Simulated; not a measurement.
# CH₆AlFGeO: geometry optimisation

Aim: relax CH₆AlFGeO at this level.

Computed with an electronic-structure code. Level: RKS PBE0-D4/def2-SVP.

## 1. The system as given

SMILES `O[CH2][GeH2][AlH][F]`, 11 atoms, charge 0, spin multiplicity 1.

Atoms are counted from 1 here; the program's logs count them from 0.

Bond lengths: O1–C2 1.479 Å, O1–Al4 1.994 Å, O1–H6 0.978 Å, C2–Ge3 2.041 Å, C2–H7 1.108 Å, C2–H8 1.108 Å, Ge3–Al4 2.490 Å, Ge3–H9 1.555 Å, Ge3–H10 1.556 Å, Al4–F5 1.696 Å, Al4–H11 1.597 Å. Angles: C2–O1–Al4 109.3°, C2–O1–H6 114.0°, Al4–O1–H6 130.6°, O1–C2–Ge3 99.2°, O1–C2–H7 108.7°, O1–C2–H8 109.2°, Ge3–C2–H7 116.0°, Ge3–C2–H8 112.7°, H7–C2–H8 110.3°, C2–Ge3–Al4 77.2°, C2–Ge3–H9 106.8°, C2–Ge3–H10 107.0°, Al4–Ge3–H9 125.1°, Al4–Ge3–H10 124.6°, H9–Ge3–H10 107.0°, O1–Al4–Ge3 73.3°, O1–Al4–F5 102.7°, O1–Al4–H11 109.3° and more.

Coordinates:

```xyz
11

O    -1.04482    0.62505    0.12885
C    -0.59010   -0.14406   -1.04974
Ge    1.05496   -1.04029   -0.24081
Al    0.35525    0.54663    1.54614
F     1.05901    2.08782    1.46122
H    -1.70216    1.31878   -0.07831
H    -1.40609   -0.82208   -1.36796
H    -0.33465    0.55897   -1.86742
H     2.22755   -0.80578   -1.23419
H     0.77610   -2.57067   -0.22080
H    -0.32963    0.18863    2.94352
```

## 2. Relaxation

Contents of input.yaml:

```yaml
crystal:
  periodic: [false, false, false]
  atoms:
    - { symbol: O, position_ang: [-1.044819, 0.625054, 0.128847] }
    - { symbol: C, position_ang: [-0.590105, -0.144057, -1.049739] }
    - { symbol: Ge, position_ang: [1.054956, -1.040291, -0.240811] }
    - { symbol: Al, position_ang: [0.355247, 0.546627, 1.546136] }
    - { symbol: F, position_ang: [1.059008, 2.087819, 1.461221] }
    - { symbol: H, position_ang: [-1.702164, 1.318776, -0.078307] }
    - { symbol: H, position_ang: [-1.406092, -0.822078, -1.367955] }
    - { symbol: H, position_ang: [-0.334649, 0.558969, -1.867423] }
    - { symbol: H, position_ang: [2.227547, -0.805779, -1.234187] }
    - { symbol: H, position_ang: [0.776096, -2.570674, -0.220799] }
    - { symbol: H, position_ang: [-0.329626, 0.188633, 2.943517] }
basis:
  gaussian: { orbitals: def2-SVP }
hamiltonian:
  xc: pbe0
  dispersion: d4
output:
  forces: true
relax:
  f_tol: 0.003
  max_steps: 120
```

The run is started by

```sh
$ dft run input.yaml --threads 1 --pin off --max-ram 2560MiB --backend cpu --events-out ev --progress --plain --runs-dir out
```

Log:

```text
Warning: RAYON_NUM_THREADS=1 ignored (pool sized by the plan → 1); use --threads N
The last accepted step is kept in <dir> (removed where the run ends without a failure and the disk answers)
Engine: dft, x86_64-unknown-linux-gnu
Functional definition: PBE0
  parameter a = 0.25
  parameter kappa = 0.804
  parameter beta = 0.06672455060314922
  exchange = (1 - a)*pbe_x(kappa = kappa, mu = beta*pi^2/3) + a*exact_x
  correlation = pbe_c(beta = beta)
1276 factors; integrals over basis functions are off by at most 2.6e-4 eV
mean field evaluation 1: about -68981.4435 eV, gradient 5.0e1 eV
mean field evaluation 2: about -68976.7033 eV, gradient 7.3e1 eV
mean field evaluation 4: about -68985.9278 eV, gradient 2.8e0 eV
mean field evaluation 8: about -68985.9618 eV, gradient 1.5e-1 eV
mean field evaluation 16: about -68985.9618 eV, gradient 6.4e-6 eV
mean field -68985.96181675 eV, -2535.1873364010 hartree, gradient 6.1e-6 eV, S^2 0.000000; 0 other end points of the search recorded, 0 dependent functions left out
the calculation of the forces begins
reference -68985.96185065 eV, -2535.1873376471 hartree; 37, 37 occupied and 85, 85 virtual orbitals, 1276 factors
relax step   1: F+E_penalty+E_count = -68986.16235383 eV  Δ(F+E_penalty+E_count) = +0.000e0 eV  max|allowed force component| = 3.965e-1 eV/Å  Δτ_max = 0.0000 Å  (27 SCF iters, accepted)
these checks for a lower state are left out or cut short: starts, cluster_reference, orbital_swaps, neighbouring_geometries, increment
1276 factors; integrals over basis functions are off by at most 2.6e-4 eV
mean field -68985.97856783 eV, -2535.1879519921 hartree, gradient 8.8e-6 eV, S^2 0.000000; 0 other end points of the search recorded, 0 dependent functions left out
the calculation of the forces begins
reference -68985.97860170 eV, -2535.1879532368 hartree; 37, 37 occupied and 85, 85 virtual orbitals, 1276 factors
relax step   2: F+E_penalty+E_count = -68986.17993945 eV  Δ(F+E_penalty+E_count) = -1.759e-2 eV  max|allowed force component| = 1.959e-1 eV/Å  Δτ_max = 0.0206 Å  (29 SCF iters, accepted)
these checks for a lower state are left out or cut short: starts, cluster_reference, orbital_swaps, neighbouring_geometries, increment
1276 factors; integrals over basis functions are off by at most 2.5e-4 eV
mean field -68985.98097422 eV, -2535.1880404253 hartree, gradient 8.7e-6 eV, S^2 0.000000; 0 other end points of the search recorded, 0 dependent functions left out
the calculation of the forces begins
reference -68985.98100807 eV, -2535.1880416693 hartree; 37, 37 occupied and 85, 85 virtual orbitals, 1276 factors
relax step   3: F+E_penalty+E_count = -68986.18252530 eV  Δ(F+E_penalty+E_count) = -2.586e-3 eV  max|allowed force component| = 8.224e-2 eV/Å  Δτ_max = 0.0107 Å  (30 SCF iters, accepted)
these checks for a lower state are left out or cut short: starts, cluster_reference, orbital_swaps, neighbouring_geometries, increment
1276 factors; integrals over basis functions are off by at most 2.5e-4 eV
mean field evaluation 32: about -68985.9617 eV, gradient 4.7e-1 eV
mean field -68985.98127361 eV, -2535.1880514277 hartree, gradient 1.0e-5 eV, S^2 0.000000; 0 other end points of the search recorded, 0 dependent functions left out
the calculation of the forces begins
reference -68985.98130747 eV, -2535.1880526721 hartree; 37, 37 occupied and 85, 85 virtual orbitals, 1276 factors
relax step   4: F+E_penalty+E_count = -68986.18288419 eV  Δ(F+E_penalty+E_count) = -3.589e-4 eV  max|allowed force component| = 1.895e-2 eV/Å  Δτ_max = 0.0073 Å  (24 SCF iters, accepted)
these checks for a lower state are left out or cut short: starts, cluster_reference, orbital_swaps, neighbouring_geometries, increment
1276 factors; integrals over basis functions are off by at most 2.5e-4 eV
mean field -68985.98141106 eV, -2535.1880564788 hartree, gradient 8.6e-6 eV, S^2 0.000000; 0 other end points of the search recorded, 0 dependent functions left out
the calculation of the forces begins
reference -68985.98144492 eV, -2535.1880577233 hartree; 37, 37 occupied and 85, 85 virtual orbitals, 1276 factors
relax step   5: F+E_penalty+E_count = -68986.18300717 eV  Δ(F+E_penalty+E_count) = -1.230e-4 eV  max|allowed force component| = 3.034e-2 eV/Å  Δτ_max = 0.0131 Å  (30 SCF iters, accepted)
these checks for a lower state are left out or cut short: starts, cluster_reference, orbital_swaps, neighbouring_geometries, increment
1276 factors; integrals over basis functions are off by at most 2.5e-4 eV
mean field -68985.98174181 eV, -2535.1880686334 hartree, gradient 8.6e-6 eV, S^2 0.000000; 0 other end points of the search recorded, 0 dependent functions left out
the calculation of the forces begins
reference -68985.98177566 eV, -2535.1880698774 hartree; 37, 37 occupied and 85, 85 virtual orbitals, 1276 factors
relax step   6: F+E_penalty+E_count = -68986.18323285 eV  Δ(F+E_penalty+E_count) = -2.257e-4 eV  max|allowed force component| = 3.958e-2 eV/Å  Δτ_max = 0.0152 Å  (29 SCF iters, accepted)
these checks for a lower state are left out or cut short: starts, cluster_reference, orbital_swaps, neighbouring_geometries, increment
1276 factors; integrals over basis functions are off by at most 2.6e-4 eV
mean field -68985.98193024 eV, -2535.1880755583 hartree, gradient 8.6e-6 eV, S^2 0.000000; 0 other end points of the search recorded, 0 dependent functions left out
the calculation of the forces begins
reference -68985.98196410 eV, -2535.1880768025 hartree; 37, 37 occupied and 85, 85 virtual orbitals, 1276 factors
relax step   7: F+E_penalty+E_count = -68986.18334905 eV  Δ(F+E_penalty+E_count) = -1.162e-4 eV  max|allowed force component| = 1.729e-2 eV/Å  Δτ_max = 0.0100 Å  (29 SCF iters, accepted)
these checks for a lower state are left out or cut short: starts, cluster_reference, orbital_swaps, neighbouring_geometries, increment
1276 factors; integrals over basis functions are off by at most 2.6e-4 eV
mean field evaluation 64: about -68985.9820 eV, gradient 8.1e-6 eV
mean field -68985.98200463 eV, -2535.1880782920 hartree, gradient 8.1e-6 eV, S^2 0.000000; 0 other end points of the search recorded, 0 dependent functions left out
the calculation of the forces begins
reference -68985.98203848 eV, -2535.1880795362 hartree; 37, 37 occupied and 85, 85 virtual orbitals, 1276 factors
relax step   8: F+E_penalty+E_count = -68986.18339124 eV  Δ(F+E_penalty+E_count) = -4.220e-5 eV  max|allowed force component| = 1.141e-2 eV/Å  Δτ_max = 0.0063 Å  (23 SCF iters, accepted)
these checks for a lower state are left out or cut short: starts, cluster_reference, orbital_swaps, neighbouring_geometries, increment
1276 factors; integrals over basis functions are off by at most 2.6e-4 eV
mean field -68985.98195154 eV, -2535.1880763412 hartree, gradient 2.2e-5 eV, S^2 0.000000; 0 other end points of the search recorded, 0 dependent functions left out
the calculation of the forces begins
reference -68985.98198541 eV, -2535.1880775856 hartree; 37, 37 occupied and 85, 85 virtual orbitals, 1276 factors
relax step   9: F+E_penalty+E_count = -68986.18335229 eV  Δ(F+E_penalty+E_count) = +3.895e-5 eV  max|allowed force component| = 2.063e-2 eV/Å  Δτ_max = 0.0050 Å  (22 SCF iters, rejected (line search))
these checks for a lower state are left out or cut short: starts, cluster_reference, orbital_swaps, neighbouring_geometries, increment
1276 factors; integrals over basis functions are off by at most 2.6e-4 eV
mean field -68985.98202173 eV, -2535.1880789204 hartree, gradient 8.7e-5 eV, S^2 0.000000; 0 other end points of the search recorded, 0 dependent functions left out
the calculation of the forces begins
reference -68985.98205559 eV, -2535.1880801648 hartree; 37, 37 occupied and 85, 85 virtual orbitals, 1276 factors
relax step  10: F+E_penalty+E_count = -68986.18339767 eV  Δ(F+E_penalty+E_count) = -6.431e-6 eV  max|allowed force component| = 1.335e-2 eV/Å  Δτ_max = 0.0025 Å  (20 SCF iters, accepted)
these checks for a lower state are left out or cut short: starts, cluster_reference, orbital_swaps, neighbouring_geometries, increment
1276 factors; integrals over basis functions are off by at most 2.6e-4 eV
mean field -68985.98202919 eV, -2535.1880791946 hartree, gradient 5.4e-5 eV, S^2 0.000000; 0 other end points of the search recorded, 0 dependent functions left out
the calculation of the forces begins
reference -68985.98206305 eV, -2535.1880804389 hartree; 37, 37 occupied and 85, 85 virtual orbitals, 1276 factors
relax step  11: F+E_penalty+E_count = -68986.18340337 eV  Δ(F+E_penalty+E_count) = -5.695e-6 eV  max|allowed force component| = 1.715e-3 eV/Å  Δτ_max = 0.0015 Å  (20 SCF iters, accepted)
1276 factors; integrals over basis functions are off by at most 2.6e-4 eV
mean field -68985.98202919 eV, -2535.1880791946 hartree, gradient 5.4e-5 eV, S^2 0.000000; 1 other end points of the search recorded, 0 dependent functions left out
the calculation of the forces begins
reference -68985.98206305 eV, -2535.1880804389 hartree; 37, 37 occupied and 85, 85 virtual orbitals, 1276 factors
Total energy: -68986.18343723 eV, -2535.1954808036 hartree
Atom 0 at    -1.005141     0.656941     0.107618 Å, force    -0.000141    -0.000283    -0.001537 eV/Å
Atom 1 at    -0.588093    -0.142172    -1.042743 Å, force    -0.001715     0.001146     0.001549 eV/Å
Atom 2 at     1.049269    -1.028050    -0.248422 Å, force     0.000143     0.000497    -0.000063 eV/Å
Atom 3 at     0.356147     0.546811     1.533817 Å, force     0.001223     0.000657     0.000562 eV/Å
Atom 4 at     1.070183     2.069299     1.485895 Å, force    -0.000769    -0.001161     0.000128 eV/Å
Atom 5 at    -1.700400     1.302503    -0.076647 Å, force     0.001079    -0.000900     0.000084 eV/Å
Atom 6 at    -1.407015    -0.821667    -1.319255 Å, force     0.000498     0.000093    -0.000471 eV/Å
Atom 7 at    -0.354203     0.529014    -1.882078 Å, force     0.000091    -0.000521    -0.000227 eV/Å
Atom 8 at     2.218549    -0.795219    -1.225569 Å, force    -0.000056     0.000018    -0.000095 eV/Å
Atom 9 at     0.778542    -2.546777    -0.214852 Å, force    -0.000230     0.000129     0.000045 eV/Å
Atom 10 at    -0.352439     0.172316     2.902735 Å, force    -0.000123     0.000323     0.000024 eV/Å
Dipole moment:    -0.649723    -0.067076    -0.581250 e Å
```

Wall time 72 s (1 thread of Intel Xeon Platinum 8488C (Sapphire Rapids), shared host); peak memory 0.33 GiB.

Step by step:

| step | energy from step 1 (eV) | largest force component (eV/Å) |
| --- | --- | --- |
| 1 | 0.0000 | 0.3965 |
| 2 | -0.0176 | 0.1959 |
| 3 | -0.0202 | 0.0822 |
| 4 | -0.0205 | 0.0190 |
| 5 | -0.0207 | 0.0303 |
| 6 | -0.0209 | 0.0396 |
| 7 | -0.0210 | 0.0173 |
| 8 | -0.0210 | 0.0114 |
| 9 | -0.0210 | 0.0206 |
| 10 | -0.0210 | 0.0134 |
| 11 | -0.0210 | 0.0017 |

Bond lengths before and after, largest changes first:

| bond | before (Å) | after (Å) | change (Å) |
| --- | --- | --- | --- |
| O1–Al4 | 1.994 | 1.975 | -0.019 |
| O1–C2 | 1.479 | 1.461 | -0.018 |
| C2–Ge3 | 2.041 | 2.024 | -0.017 |
| Al4–F5 | 1.696 | 1.682 | -0.014 |
| Ge3–H9 | 1.555 | 1.542 | -0.013 |
| Ge3–Al4 | 2.490 | 2.477 | -0.013 |
| Ge3–H10 | 1.556 | 1.543 | -0.013 |
| O1–H6 | 0.978 | 0.966 | -0.011 |

## 3. Results

| quantity | value |
| --- | --- |
| energy gained | 0.0210 eV |
| root mean square move | 0.033 Å |
| dipole moment | 4.20 D |

In words: Bond lengths: O1–C2 1.461 Å, O1–Al4 1.975 Å, O1–H6 0.966 Å, C2–Ge3 2.024 Å, C2–H7 1.099 Å, C2–H8 1.100 Å, Ge3–Al4 2.477 Å, Ge3–H9 1.542 Å, Ge3–H10 1.543 Å, Al4–F5 1.682 Å, Al4–H11 1.586 Å. Angles: C2–O1–Al4 110.0°, C2–O1–H6 114.9°, Al4–O1–H6 132.1°, O1–C2–Ge3 99.3°, O1–C2–H7 108.9°, O1–C2–H8 109.1°, Ge3–C2–H7 115.5°, Ge3–C2–H8 113.2°, H7–C2–H8 110.1°, C2–Ge3–Al4 77.2°, C2–Ge3–H9 107.4°, C2–Ge3–H10 107.3°, Al4–Ge3–H9 124.9°, Al4–Ge3–H10 124.1°, H9–Ge3–H10 107.2°, O1–Al4–Ge3 73.1°, O1–Al4–F5 102.8°, O1–Al4–H11 109.2° and more. No frequencies were computed here.
